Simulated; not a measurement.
This script for a single point in a Gaussian basis of C2H6BClGe, SMILES ClC1[BH][GeH2][CH2]1 with the Python package of the program (0.2.0) holds a mistake.

`run_energy.py`
```python
from pathlib import Path

import dft as az
from ase import Atoms

BASIS = "def2-SVPD"
XC = "LC-wPBE"

atoms = Atoms(["Cl", "C", "B", "Ge", "C", "H", "H", "H", "H", "H", "H"], positions=[
    [1.5051, 1.3552, 1.5709],
    [-0.0083, 0.8765, 0.6777],
    [-0.4883, -0.5961, 1.1535],
    [-0.0995, -1.1952, -0.7571],
    [0.2742, 0.6367, -0.8143],
    [-0.83, 1.6238, 0.8256],
    [-0.7727, -1.0922, 2.1858],
    [1.0828, -2.1356, -0.9102],
    [-1.4998, -1.5357, -1.4271],
    [-0.4239, 1.2116, -1.4252],
    [1.3257, 0.794, -1.059],
])
system = az.Crystal.molecule_from_ase(atoms)

model = (
    system.calculation()
    .basis(gaussian=BASIS)
    .functional(XC)
    .orbitals()
)
res = model.run(cores=2, threads=1, backend="cpu", runs_dir="out")
rep = res.report

for key in ("converged", "free_energy_ev", "reference_energy_ev", "n_frozen", "n_occupied", "n_virtual"):
    print(f"{key:22s} {rep[key]}")

lines = Path(rep["orbitals_path"]).read_text().splitlines()
field_of = lambda key: [line.split("=")[1].strip() for line in lines if line.startswith(key)]
orbitals = [(27.211386 * float(e), s, float(n)) for e, s, n in zip(field_of("Ene="), field_of("Spin="), field_of("Occup="))]
homo = max(e for e, _, n in orbitals if n > 0.5)
lumo = min(e for e, _, n in orbitals if n < 0.5)
print(f"HOMO {homo:.3f} eV, LUMO {lumo:.3f} eV, gap {lumo - homo:.3f} eV")
```

Running `python run_energy.py` prints:
```text
Traceback (most recent call last):
  File "run_energy.py", line 30, in <module>
    res = model.run(cores=2, threads=1, backend="cpu", runs_dir="out")
TypeError: Calculation.run() got an unexpected keyword argument 'cores'
```

Find the fault and give the corrected script.

The fault: run() has no such keyword. Mended:

```diff
--- before
+++ after
@@ -29,3 +29,3 @@
 )
-res = model.run(cores=2, threads=1, backend="cpu", runs_dir="out")
+res = model.run(threads=1, backend="cpu", runs_dir="out")
 rep = res.report
```

After the fix:

Output of `python run_energy.py`:
```text
converged              True
free_energy_ev         -71861.4428276055
reference_energy_ev    -71861.4428276055
n_frozen               0
n_occupied             [36, 36]
n_virtual              [137, 137]
HOMO -9.742 eV, LUMO -0.119 eV, gap 9.623 eV
```

What to keep in mind:
- Total energies depend on the basis set; only differences at equal settings carry meaning.
- The geometry is a force-field or estimated start, not a minimum of this method, and the basis set is short of its limit.
- Levels such as HOMO and LUMO are orbital energies: with these approximate functionals they aren't the ionisation energy and electron affinity, and their gap isn't the fundamental gap.
- It ran for 12 s on 1 thread of Arm Neoverse V1 (shared host), peak memory 0.48 GiB.

(Lines on the test bed's own set-up are left out of the output.)
